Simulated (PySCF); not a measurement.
# C4H7ClSi: core binding energies at several levels of theory, part 3 of 4

PySCF 2.14.0. Atoms count from 0. The steps go on from the part before.

## (7) Core holes by ΔSCF: HF, X2C

The job: settings as JSON, then the geometry in Å.

```
{"job": {"kind": "xps", "xc": "HF"}, "charge": 0, "multiplicity": 1}
C      1.554331    -1.167196    -1.232576
C      0.554820    -1.752960    -0.875917
C     -0.662551    -2.449928    -0.495536
Si    -2.165474    -1.273850    -0.724257
C     -0.792408    -3.747400    -1.293566
Cl    -2.299664    -4.616604    -0.887571
H      2.442256    -0.646410    -1.539529
H     -0.621036    -2.699427     0.580255
H     -1.761664     0.080627    -0.248562
H     -3.339846    -1.741655     0.064581
H     -2.504104    -1.221656    -2.177485
H      0.044075    -4.428082    -1.083576
H     -0.813854    -3.541423    -2.372598
```

Level: delta-SCF UKS HF, pcX-2 on the ionised atom, pcseg-1 elsewhere, spin-free X2C.

The program printed:

```text
ground state, core basis on atom 0 (C), 158 functions
  cycle   1  E = -905.59552084  |g| = 5.30e-01
  cycle   2  E = -905.67556274  |g| = 3.00e-01
  cycle   3  E = -905.69833710  |g| = 7.75e-02
  cycle   4  E = -905.70042060  |g| = 3.14e-02
  cycle   5  E = -905.70067765  |g| = 4.96e-03
  cycle   6  E = -905.70068938  |g| = 1.35e-03
  cycle   7  E = -905.70069063  |g| = 4.10e-04
  E(ground) = -905.70069063 Eh
hole in C 1s of atom 0
  cycle   1  E = -894.45615713  |g| = 1.49e+00
  cycle   2  E = -894.71817661  |g| = 9.43e-01
  cycle   3  E = -895.01096553  |g| = 1.98e-01
  cycle   4  E = -895.02810067  |g| = 5.68e-02
  cycle   5  E = -895.03044348  |g| = 2.60e-02
  cycle   6  E = -895.03246994  |g| = 2.22e-02
  cycle   7  E = -895.03516365  |g| = 1.81e-02
  cycle   8  E = -895.03834614  |g| = 1.10e-02
  cycle   9  E = -895.03872965  |g| = 2.51e-03
  cycle  10  E = -895.03873328  |g| = 1.56e-03
  cycle  11  E = -895.03873895  |g| = 5.76e-04
  cycle  12  E = -895.03873944  |g| = 3.49e-04
  E(ion) = -895.03873944 Eh   <S^2> = 1.0834   hole on atom = 1.000   binding energy = 290.126 eV
ground state, core basis on atom 1 (C), 158 functions
  cycle   1  E = -905.70223048  |g| = 2.74e-02
  cycle   2  E = -905.70230505  |g| = 9.53e-03
  cycle   3  E = -905.70232094  |g| = 5.73e-03
  cycle   4  E = -905.70232875  |g| = 3.64e-04
  E(ground) = -905.70232875 Eh
hole in C 1s of atom 1
  cycle   1  E = -894.44602210  |g| = 1.50e+00
  cycle   2  E = -894.64699237  |g| = 1.01e+00
  cycle   3  E = -894.98454365  |g| = 2.31e-01
  cycle   4  E = -895.00712914  |g| = 5.59e-02
  cycle   5  E = -895.00961017  |g| = 2.87e-02
  cycle   6  E = -895.01150811  |g| = 2.68e-02
  cycle   7  E = -895.01465591  |g| = 2.49e-02
  cycle   8  E = -895.02173425  |g| = 1.77e-02
  cycle   9  E = -895.02370360  |g| = 8.81e-03
  cycle  10  E = -895.02352596  |g| = 8.46e-03
  cycle  11  E = -895.02388122  |g| = 1.13e-03
  cycle  12  E = -895.02388039  |g| = 9.16e-04
  cycle  13  E = -895.02388326  |g| = 4.83e-04
  E(ion) = -895.02388326 Eh   <S^2> = 1.2782   hole on atom = 1.000   binding energy = 290.575 eV
ground state, core basis on atom 2 (C), 158 functions
  cycle   1  E = -905.70097587  |g| = 3.01e-02
  cycle   2  E = -905.70109593  |g| = 5.76e-03
  cycle   3  E = -905.70110451  |g| = 2.72e-03
  cycle   4  E = -905.70110645  |g| = 4.50e-04
  E(ground) = -905.70110645 Eh
hole in C 1s of atom 2
  cycle   1  E = -894.42723118  |g| = 1.51e+00
  cycle   2  E = -894.72878616  |g| = 8.61e-01
  cycle   3  E = -894.98588558  |g| = 1.62e-01
  cycle   4  E = -894.99659674  |g| = 5.96e-02
  cycle   5  E = -894.99849994  |g| = 1.74e-02
  cycle   6  E = -894.99891862  |g| = 9.93e-03
  cycle   7  E = -894.99915509  |g| = 4.57e-03
  cycle   8  E = -894.99921567  |g| = 2.48e-03
  cycle   9  E = -894.99923513  |g| = 2.17e-03
  cycle  10  E = -894.99925305  |g| = 2.03e-03
  cycle  11  E = -894.99929957  |g| = 1.71e-03
  cycle  12  E = -894.99936511  |g| = 1.12e-03
  cycle  13  E = -894.99939412  |g| = 6.33e-04
  cycle  14  E = -894.99939930  |g| = 2.95e-04
  E(ion) = -894.99939930 Eh   <S^2> = 0.8059   hole on atom = 1.000   binding energy = 291.208 eV
ground state, core basis on atom 3 (Si), 169 functions
  cycle   1  E = -905.76384814  |g| = 7.29e-02
  cycle   2  E = -905.76404898  |g| = 9.55e-03
  cycle   3  E = -905.76406282  |g| = 5.60e-03
  cycle   4  E = -905.76407076  |g| = 1.30e-03
  cycle   5  E = -905.76407133  |g| = 3.77e-04
  E(ground) = -905.76407133 Eh
hole in Si 1s of atom 3
  cycle   1  E = -836.81477591  |g| = 4.32e+00
  cycle   2  E = -837.76681918  |g| = 1.01e+00
  cycle   3  E = -837.86627757  |g| = 8.78e-02
  cycle   4  E = -837.86843814  |g| = 3.11e-02
  cycle   5  E = -837.86890293  |g| = 1.00e-02
  cycle   6  E = -837.86897956  |g| = 3.94e-03
  cycle   7  E = -837.86900706  |g| = 2.07e-03
  cycle   8  E = -837.86901989  |g| = 1.05e-03
  cycle   9  E = -837.86902342  |g| = 5.56e-04
  cycle  10  E = -837.86902444  |g| = 3.45e-04
  E(ion) = -837.86902444 Eh   <S^2> = 0.7554   hole on atom = 1.000   binding energy = 1847.518 eV
hole in Si 2p of atom 3
  cycle   1  E = -901.52661793  |g| = 1.20e+00
  cycle   2  E = -901.81790661  |g| = 4.00e-01
  cycle   3  E = -901.84780250  |g| = 4.09e-02
  cycle   4  E = -901.84849966  |g| = 2.65e-02
  cycle   5  E = -901.84889887  |g| = 8.06e-03
  cycle   6  E = -901.84899194  |g| = 4.29e-03
  cycle   7  E = -901.84903814  |g| = 2.01e-03
  cycle   8  E = -901.84905059  |g| = 9.10e-04
  cycle   9  E = -901.84905299  |g| = 5.04e-04
  cycle  10  E = -901.84905379  |g| = 3.79e-04
  E(ion) = -901.84905379 Eh   <S^2> = 0.7612   hole on atom = 1.002   binding energy = 106.533 eV
  2p3/2 = 106.338 eV   2p1/2 = 106.932 eV
ground state, core basis on atom 4 (C), 158 functions
  cycle   1  E = -905.70096577  |g| = 3.27e-02
  cycle   2  E = -905.70114329  |g| = 7.68e-03
  cycle   3  E = -905.70115716  |g| = 4.23e-03
  cycle   4  E = -905.70116212  |g| = 8.56e-04
  cycle   5  E = -905.70116240  |g| = 3.74e-04
  E(ground) = -905.70116240 Eh
hole in C 1s of atom 4
  cycle   1  E = -894.38293612  |g| = 1.49e+00
  cycle   2  E = -894.64676101  |g| = 9.26e-01
  cycle   3  E = -894.94221033  |g| = 1.48e-01
  cycle   4  E = -894.95246600  |g| = 3.72e-02
  cycle   5  E = -894.95349764  |g| = 2.22e-02
  cycle   6  E = -894.95412763  |g| = 1.45e-02
  cycle   7  E = -894.95479861  |g| = 7.78e-03
  cycle   8  E = -894.95505849  |g| = 3.53e-03
  cycle   9  E = -894.95510343  |g| = 2.09e-03
  cycle  10  E = -894.95511999  |g| = 1.24e-03
  cycle  11  E = -894.95512747  |g| = 7.93e-04
  cycle  12  E = -894.95513046  |g| = 7.00e-04
  cycle  13  E = -894.95513326  |g| = 6.37e-04
  cycle  14  E = -894.95514082  |g| = 4.26e-04
  E(ion) = -894.95514082 Eh   <S^2> = 0.8248   hole on atom = 1.000   binding energy = 292.414 eV
ground state, core basis on atom 5 (Cl), 169 functions
  cycle   1  E = -905.88216199  |g| = 1.17e-01
  cycle   2  E = -905.88237620  |g| = 1.17e-02
  cycle   3  E = -905.88238937  |g| = 3.94e-03
  cycle   4  E = -905.88239245  |g| = 1.21e-03
  cycle   5  E = -905.88239294  |g| = 4.67e-04
  E(ground) = -905.88239294 Eh
hole in Cl 1s of atom 5
  cycle   1  E = -800.67565371  |g| = 5.42e+00
  cycle   2  E = -801.77380539  |g| = 1.15e+00
  cycle   3  E = -801.89279953  |g| = 1.13e-01
  cycle   4  E = -801.89570493  |g| = 2.25e-02
  cycle   5  E = -801.89593628  |g| = 8.19e-03
  cycle   6  E = -801.89598036  |g| = 3.36e-03
  cycle   7  E = -801.89599217  |g| = 1.35e-03
  cycle   8  E = -801.89599480  |g| = 5.65e-04
  cycle   9  E = -801.89599545  |g| = 2.71e-04
  E(ion) = -801.89599545 Eh   <S^2> = 0.7529   hole on atom = 1.000   binding energy = 2829.614 eV
hole in Cl 2p of atom 5
  cycle   1  E = -897.85727057  |g| = 1.63e+00
  cycle   2  E = -898.25976196  |g| = 5.59e-01
  cycle   3  E = -898.30939118  |g| = 3.44e-02
  cycle   4  E = -898.31025109  |g| = 1.53e-02
  cycle   5  E = -898.31046065  |g| = 8.39e-03
  cycle   6  E = -898.31054670  |g| = 4.33e-03
  cycle   7  E = -898.31057427  |g| = 1.95e-03
  cycle   8  E = -898.31058197  |g| = 8.96e-04
  cycle   9  E = -898.31058361  |g| = 3.17e-04
  E(ion) = -898.31058361 Eh   <S^2> = 0.7628   hole on atom = 1.001   binding energy = 206.039 eV
  2p3/2 = 205.478 eV   2p1/2 = 207.084 eV
```

It took 33 s on 1 thread of Intel Xeon 6975P-C, shared host; peak memory 0.68 GiB.

Binding energies by hole, beside the orbital energy of the ground state; the difference holds orbital relaxation and, for a density functional, its self-interaction error:

```csv
hole,stands for,environment,ΔSCF (eV; 2p as the shell's mean),−ε (eV),⟨S²⟩
C1s on C0,C0,terminal alkyne carbon,290.13 (doubtful),306.0,1.083
C1s on C1,C1,alkyne carbon,290.58 (doubtful),306.3,1.278
C1s on C2,C2,propargylic sp3 CH bonded to Si,291.21,306.8,0.806
Si1s on Si3,Si3,"silicon bonded to C, 3 H",1847.52,1876.2,0.755
Si2p on Si3,Si3,"silicon bonded to C, 3 H",106.54,115.3,0.761
C1s on C4,C4,sp3 CH2 bonded to Cl,292.41,308.0,0.825
Cl1s on Cl5,Cl5,chlorine bonded to C,2829.61,2862.8,0.753
Cl2p on Cl5,Cl5,chlorine bonded to C,206.01,218.3,0.763
```

Doubtful: the ion did not converge, its hole moved, or its ⟨S²⟩ is well above 0.75.

With the spin-orbit splitting: Si3 2p3/2 106.34, 2p1/2 106.93 eV; Cl5 2p3/2 205.48, 2p1/2 207.08 eV. The table gives each 2p level as the mean over the whole 2p shell (two parts 2p3/2, one part 2p1/2), which differs a little from the single hole in the log.

## (8) Core holes by ΔSCF: SCAN, X2C

Settings changed since step 7:

```diff
@@ -1,2 +1,2 @@
-{"job": {"kind": "xps", "xc": "HF"}, "charge": 0, "multiplicity": 1}
+{"job": {"kind": "xps", "basis": "pcX-1"}, "charge": 0, "multiplicity": 1}
 C      1.554331    -1.167196    -1.232576
```

With the program's defaults for keys left out, this is: delta-SCF UKS SCAN, pcX-1 on the ionised atom, pcseg-1 elsewhere, spin-free X2C.

The program printed:

```text
ground state, core basis on atom 0 (C), 137 functions
  cycle   1  E = -907.97284495  |g| = 3.97e-01
  cycle   2  E = -907.97204071  |g| = 3.95e-01
  cycle   3  E = -908.01600617  |g| = 5.77e-02
  cycle   4  E = -908.01635723  |g| = 5.07e-02
  cycle   5  E = -908.01698580  |g| = 1.69e-02
  cycle   6  E = -908.01705929  |g| = 2.38e-03
  cycle   7  E = -908.01706154  |g| = 6.22e-04
  cycle   8  E = -908.01706169  |g| = 3.34e-04
  E(ground) = -908.05980980 Eh
hole in C 1s of atom 0
  cycle   1  E = -896.76976103  |g| = 1.50e+00
  cycle   2  E = -891.36714362  |g| = 2.79e+00
  cycle   3  E = -896.57807368  |g| = 1.08e+00
  cycle   4  E = -897.10325057  |g| = 7.08e-01
  cycle   5  E = -897.28858068  |g| = 3.42e-01
  cycle   6  E = -897.34551449  |g| = 5.93e-02
  cycle   7  E = -897.34722623  |g| = 3.05e-02
  cycle   8  E = -897.34781028  |g| = 1.33e-02
  cycle   9  E = -897.34801279  |g| = 6.76e-03
  cycle  10  E = -897.34810506  |g| = 4.69e-03
  cycle  11  E = -897.34814693  |g| = 2.41e-03
  cycle  12  E = -897.34815832  |g| = 6.56e-04
  cycle  13  E = -897.34815947  |g| = 2.60e-04
  E(ion) = -897.38904423 Eh   <S^2> = 0.8235   hole on atom = 1.000   binding energy = 290.366 eV
ground state, core basis on atom 1 (C), 137 functions
  cycle   1  E = -908.01518880  |g| = 6.39e-02
  cycle   2  E = -908.00806816  |g| = 1.76e-01
  cycle   3  E = -908.01613992  |g| = 9.86e-03
  cycle   4  E = -908.01616032  |g| = 5.39e-03
  cycle   5  E = -908.01616873  |g| = 9.46e-04
  cycle   6  E = -908.01616587  |g| = 3.19e-04
  E(ground) = -908.05911609 Eh
hole in C 1s of atom 1
  cycle   1  E = -896.75560366  |g| = 1.51e+00
  cycle   2  E = -890.14784015  |g| = 2.94e+00
  cycle   3  E = -896.01779344  |g| = 1.28e+00
  cycle   4  E = -897.24863233  |g| = 3.92e-01
  cycle   5  E = -897.19533339  |g| = 4.93e-01
  cycle   6  E = -897.32168849  |g| = 5.77e-02
  cycle   7  E = -897.32384994  |g| = 1.99e-02
  cycle   8  E = -897.32428586  |g| = 1.09e-02
  cycle   9  E = -897.32461227  |g| = 7.89e-03
  cycle  10  E = -897.32480497  |g| = 6.18e-03
  cycle  11  E = -897.32486842  |g| = 2.34e-03
  cycle  12  E = -897.32487703  |g| = 9.45e-04
  cycle  13  E = -897.32487880  |g| = 3.97e-04
  E(ion) = -897.36591537 Eh   <S^2> = 0.8602   hole on atom = 1.000   binding energy = 290.977 eV
ground state, core basis on atom 2 (C), 137 functions
  cycle   1  E = -908.01486535  |g| = 4.71e-02
  cycle   2  E = -908.01307874  |g| = 9.37e-02
  cycle   3  E = -908.01520904  |g| = 2.50e-02
  cycle   4  E = -908.01536827  |g| = 4.76e-03
  cycle   5  E = -908.01537355  |g| = 1.36e-03
  cycle   6  E = -908.01537341  |g| = 3.44e-04
  E(ground) = -908.05755097 Eh
hole in C 1s of atom 2
  cycle   1  E = -896.72617981  |g| = 1.52e+00
  cycle   2  E = -895.51980421  |g| = 2.10e+00
  cycle   3  E = -897.04926508  |g| = 6.98e-01
  cycle   4  E = -897.14258367  |g| = 5.42e-01
  cycle   5  E = -897.30071692  |g| = 9.59e-02
  cycle   6  E = -897.30442196  |g| = 4.15e-02
  cycle   7  E = -897.30530329  |g| = 1.01e-02
  cycle   8  E = -897.30536800  |g| = 4.41e-03
  cycle   9  E = -897.30539282  |g| = 2.08e-03
  cycle  10  E = -897.30540451  |g| = 1.51e-03
  cycle  11  E = -897.30541177  |g| = 9.70e-04
  cycle  12  E = -897.30541789  |g| = 6.05e-04
  cycle  13  E = -897.30541985  |g| = 2.97e-04
  E(ion) = -897.34587862 Eh   <S^2> = 0.7726   hole on atom = 1.000   binding energy = 291.479 eV
ground state, core basis on atom 3 (Si), 149 functions
  cycle   1  E = -908.11163834  |g| = 1.82e-01
  cycle   2  E = -908.11128376  |g| = 5.61e-02
  cycle   3  E = -908.10977170  |g| = 9.06e-02
  cycle   4  E = -908.11180504  |g| = 2.62e-02
  cycle   5  E = -908.11198004  |g| = 5.13e-03
  cycle   6  E = -908.11198656  |g| = 8.03e-04
  cycle   7  E = -908.11198743  |g| = 1.02e-04
  E(ground) = -908.11229793 Eh
hole in Si 1s of atom 3
  cycle   1  E = -839.17907595  |g| = 4.35e+00
  cycle   2  E = -839.22705472  |g| = 2.12e+00
  cycle   3  E = -839.70727623  |g| = 9.26e-01
  cycle   4  E = -840.01571179  |g| = 6.20e-01
  cycle   5  E = -840.19655414  |g| = 2.79e-01
  cycle   6  E = -840.23897167  |g| = 3.92e-02
  cycle   7  E = -840.23963015  |g| = 2.04e-02
  cycle   8  E = -840.23987236  |g| = 6.56e-03
  cycle   9  E = -840.23989081  |g| = 2.68e-03
  cycle  10  E = -840.23989446  |g| = 6.27e-04
  cycle  11  E = -840.23989582  |g| = 2.24e-04
  E(ion) = -840.24839239 Eh   <S^2> = 0.7524   hole on atom = 1.000   binding energy = 1846.671 eV
hole in Si 2p of atom 3
  cycle   1  E = -903.83478306  |g| = 1.23e+00
  cycle   2  E = -903.65399510  |g| = 1.10e+00
  cycle   3  E = -904.05588711  |g| = 4.19e-01
  cycle   4  E = -904.11995412  |g| = 2.71e-01
  cycle   5  E = -904.15664849  |g| = 7.44e-02
  cycle   6  E = -904.15972842  |g| = 1.57e-02
  cycle   7  E = -904.15986677  |g| = 5.56e-03
  cycle   8  E = -904.15988477  |g| = 2.47e-03
  cycle   9  E = -904.15988759  |g| = 8.87e-04
  cycle  10  E = -904.15988739  |g| = 3.96e-04
  E(ion) = -904.17165852 Eh   <S^2> = 0.7529   hole on atom = 1.002   binding energy = 107.230 eV
  2p3/2 = 107.011 eV   2p1/2 = 107.631 eV
ground state, core basis on atom 4 (C), 137 functions
  cycle   1  E = -908.01412318  |g| = 4.43e-02
  cycle   2  E = -908.01389709  |g| = 5.15e-02
  cycle   3  E = -908.01459843  |g| = 1.16e-02
  cycle   4  E = -908.01462897  |g| = 4.63e-03
  cycle   5  E = -908.01462922  |g| = 3.42e-03
  cycle   6  E = -908.01463449  |g| = 4.10e-04
  E(ground) = -908.05619420 Eh
hole in C 1s of atom 4
  cycle   1  E = -896.69520159  |g| = 1.51e+00
  cycle   2  E = -893.77968868  |g| = 2.52e+00
  cycle   3  E = -895.96863763  |g| = 1.46e+00
  cycle   4  E = -897.21999487  |g| = 3.29e-01
  cycle   5  E = -897.23804504  |g| = 2.40e-01
  cycle   6  E = -897.26155227  |g| = 1.25e-01
  cycle   7  E = -897.26933488  |g| = 2.77e-02
  cycle   8  E = -897.26975264  |g| = 7.63e-03
  cycle   9  E = -897.26978990  |g| = 2.93e-03
  cycle  10  E = -897.26979815  |g| = 1.52e-03
  cycle  11  E = -897.26980261  |g| = 7.24e-04
  cycle  12  E = -897.26980399  |g| = 4.20e-04
  E(ion) = -897.30749394 Eh   <S^2> = 0.7777   hole on atom = 1.000   binding energy = 292.487 eV
ground state, core basis on atom 5 (Cl), 149 functions
  cycle   1  E = -908.19294966  |g| = 3.16e-01
  cycle   2  E = -908.19291578  |g| = 4.66e-02
  cycle   3  E = -908.19231179  |g| = 6.01e-02
  cycle   4  E = -908.19315046  |g| = 2.30e-02
  cycle   5  E = -908.19326039  |g| = 9.73e-03
  cycle   6  E = -908.19328397  |g| = 1.26e-03
  cycle   7  E = -908.19328272  |g| = 1.81e-04
  E(ground) = -908.22217573 Eh
hole in Cl 1s of atom 5
  cycle   1  E = -802.99313236  |g| = 5.47e+00
  cycle   2  E = -802.26089051  |g| = 2.38e+00
  cycle   3  E = -792.22120164  |g| = 3.67e+00
  cycle   4  E = -804.01484605  |g| = 6.35e-01
  cycle   5  E = -804.04389497  |g| = 6.09e-01
  cycle   6  E = -804.20416297  |g| = 2.27e-01
  cycle   7  E = -804.22810947  |g| = 1.14e-01
  cycle   8  E = -804.23460477  |g| = 1.30e-02
  cycle   9  E = -804.23469844  |g| = 6.53e-03
  cycle  10  E = -804.23471803  |g| = 1.82e-03
  cycle  11  E = -804.23472094  |g| = 5.15e-04
  cycle  12  E = -804.23472137  |g| = 1.27e-04
  E(ion) = -804.27126526 Eh   <S^2> = 0.7525   hole on atom = 1.000   binding energy = 2828.648 eV
hole in Cl 2p of atom 5
  cycle   1  E = -900.12712427  |g| = 1.70e+00
  cycle   2  E = -898.88843483  |g| = 1.63e+00
  cycle   3  E = -899.69562737  |g| = 1.20e+00
  cycle   4  E = -900.51539801  |g| = 3.43e-01
  cycle   5  E = -900.51180994  |g| = 3.64e-01
  cycle   6  E = -900.58231196  |g| = 1.07e-01
  cycle   7  E = -900.58745605  |g| = 3.40e-02
  cycle   8  E = -900.58803379  |g| = 9.65e-03
  cycle   9  E = -900.58809197  |g| = 1.21e-03
  cycle  10  E = -900.58809233  |g| = 4.39e-04
  E(ion) = -900.62457836 Eh   <S^2> = 0.7515   hole on atom = 1.001   binding energy = 206.741 eV
  2p3/2 = 206.130 eV   2p1/2 = 207.773 eV
```

Wall time 35 s (1 thread of Intel Xeon 6975P-C, shared host); peak memory 0.68 GiB.

The holes in one table. −ε is the ground-state orbital energy:

```csv
hole,stands for,environment,ΔSCF (eV; 2p as the shell's mean),−ε (eV),⟨S²⟩
C1s on C0,C0,terminal alkyne carbon,290.37,273.7,0.824
C1s on C1,C1,alkyne carbon,290.98 (doubtful),274.0,0.860
C1s on C2,C2,propargylic sp3 CH bonded to Si,291.48,274.8,0.773
Si1s on Si3,Si3,"silicon bonded to C, 3 H",1846.67,1793.6,0.752
Si2p on Si3,Si3,"silicon bonded to C, 3 H",107.22,96.5,0.753
C1s on C4,C4,sp3 CH2 bonded to Cl,292.49,275.6,0.778
Cl1s on Cl5,Cl5,chlorine bonded to C,2828.65,2763.7,0.752
Cl2p on Cl5,Cl5,chlorine bonded to C,206.68,193.4,0.752
```

Doubtful: the ion did not converge, its hole moved, or its ⟨S²⟩ is well above 0.75.

With the spin-orbit splitting: Si3 2p3/2 107.01, 2p1/2 107.63 eV; Cl5 2p3/2 206.13, 2p1/2 207.77 eV. The table gives each 2p level as the mean over the whole 2p shell (two parts 2p3/2, one part 2p1/2), which differs a little from the single hole in the log.

(Part 3 of 4 ends here.)
